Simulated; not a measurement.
# BGeCl (quintet): trial inputs and their diagnosis

3 inputs are run for BGeCl (quintet) as typed; the log has to tell whether the result can be used and what must change.

The runs use an electronic-structure code, Gaussian basis; the settings change from run to run.

26 further runs of the same task are left out: 15 that didn't finish, 11 set aside as unsound or not needed.

### 1 The system

The geometry is a PBE0/def2-TZVP stationary point (not a proven minimum) of the parent state, kept for this charge and spin. No spin-orbit coupling is included. 

3 atoms, charge 0, spin multiplicity 5.

Atoms are counted from 1 here; the program's logs count them from 0.

Bond lengths: Cl1–B2 1.692 Å, B2–Ge3 1.952 Å. Angles: Cl1–B2–Ge3 180.0°.

### 2 Try 1

in.yaml

```yaml
crystal:
  periodic: [false, false, false]
  atoms:
    - {symbol: Cl, position_ang: [0.000000, 0.000000, -1.778800]}
    - {symbol: B, position_ang: [0.000000, 0.000000, -0.086600]}
    - {symbol: Ge, position_ang: [0.000000, 0.000000, 1.865400]}
basis:
  gaussian: {orbitals: STO-3G}
magnetization: {spin_polarized: false, initial_magnetization: 4}
correlation: {method: full_ci, electrons: valence}
accuracy: high
scf: {lower_state_search: off}
output: {forces: true}
```

Command:

```bash
> dft run in.yaml --threads 1 --pin off --events-out ev --progress --plain --max-ram 2393MiB
```

Log:

```text
Error: YAML parse error: error: line 10 column 23: unknown variant `full_ci`, expected one of mp2, rpa, ccsd, ccsd_t, bccd, bccd_t, ccsdt, ccsdt_q, ccsdt_q_b, ccsdtq, fci, sc_nevpt2, fic_nevpt4_sd, fic_mrcisd_q, fic_mrcisd_q_relaxed
  --> <input>:10:23
   |
 8 |   gaussian: {orbitals: STO-3G}
 9 | magnetization: {spin_polarized: false, initial_magnetization: 4}
10 | correlation: {method: full_ci, electrons: valence}
   |                       ^ unknown variant `full_ci`, expected one of mp2, rpa, ccsd, ccsd_t, bccd, bccd_t, ccsdt, ccsdt_q, ccsdt_q_b, ccsdtq, fci, sc_nevpt2, fic_nevpt4_sd, fic_mrcisd_q, fic_mrcisd_q_relaxed
11 | accuracy: high
12 | scf: {lower_state_search: off}
   |
```

Wall time 0.03 s (1 thread of AMD EPYC, shared host).

What is wrong: The run was refused. The method's name isn't one that the program knows. Cure: name one from the list in the message.

### 3 Try 2

in.yaml

```yaml
crystal:
  periodic: [false, false, false]
  atoms:
    - {symbol: Cl, position_ang: [0.000000, 0.000000, -1.778800]}
    - {symbol: B, position_ang: [0.000000, 0.000000, -0.086600]}
    - {symbol: Ge, position_ang: [0.000000, 0.000000, 1.865400]}
basis:
  gaussian: {orbitals: "6-31G*"}
magnetization: {spin_polarized: false, initial_magnetization: 4}
correlation: {method: fic_mrcisd_q, electrons: outside_noble_gas, active_space: {window: {electrons: 6, orbitals: 6}, states: [{multiplicity: 5, weights: [1, 1]}], root: 2}}
scf: {lower_state_search: off}
```

The command is unchanged.

Log:

```text
Error: the active space averages no state 2, counted from zero
```

It took 0.06 s on 1 thread of AMD EPYC, shared host.

Diagnosis: The run was refused. The root asked for lies beyond the states averaged. To mend it, average more states or name a lower root.

### 4 Try 3

in.yaml

```yaml
crystal:
  periodic: [false, false, false]
  atoms:
    - {symbol: Cl, position_ang: [0.000000, 0.000000, -1.778800]}
    - {symbol: B, position_ang: [0.000000, 0.000000, -0.086600]}
    - {symbol: Ge, position_ang: [0.000000, 0.000000, 1.865400]}
basis:
  gaussian: {orbitals: cc-pVDZ}
magnetization: {spin_polarized: false, initial_magnetization: 4}
correlation: {active_space: {window: {electrons: 6, orbitals: 6}, places: [1, 2]}}
accuracy: high
```

Launched as before.

Log:

```text
Error: invalid value for `correlation.active_space`: name one of window, places and ras
```

Wall time 0.06 s (1 thread of AMD EPYC, shared host).

Diagnosis: The run was refused. The active space is defined twice. Fix: keep one definition.

### 5 Summary

```csv
try,level,ended,cause,time
1,'full_ci'/STO-3G,refused,the method's name isn't one that the program knows,0.03 s
2,"MRCISD+Q(6,6)/6-31G*",refused,the root asked for lies beyond the states averaged,0.06 s
3,"CASSCF(6,6)/cc-pVDZ",refused,the active space is defined twice,0.06 s
```

3 refused.
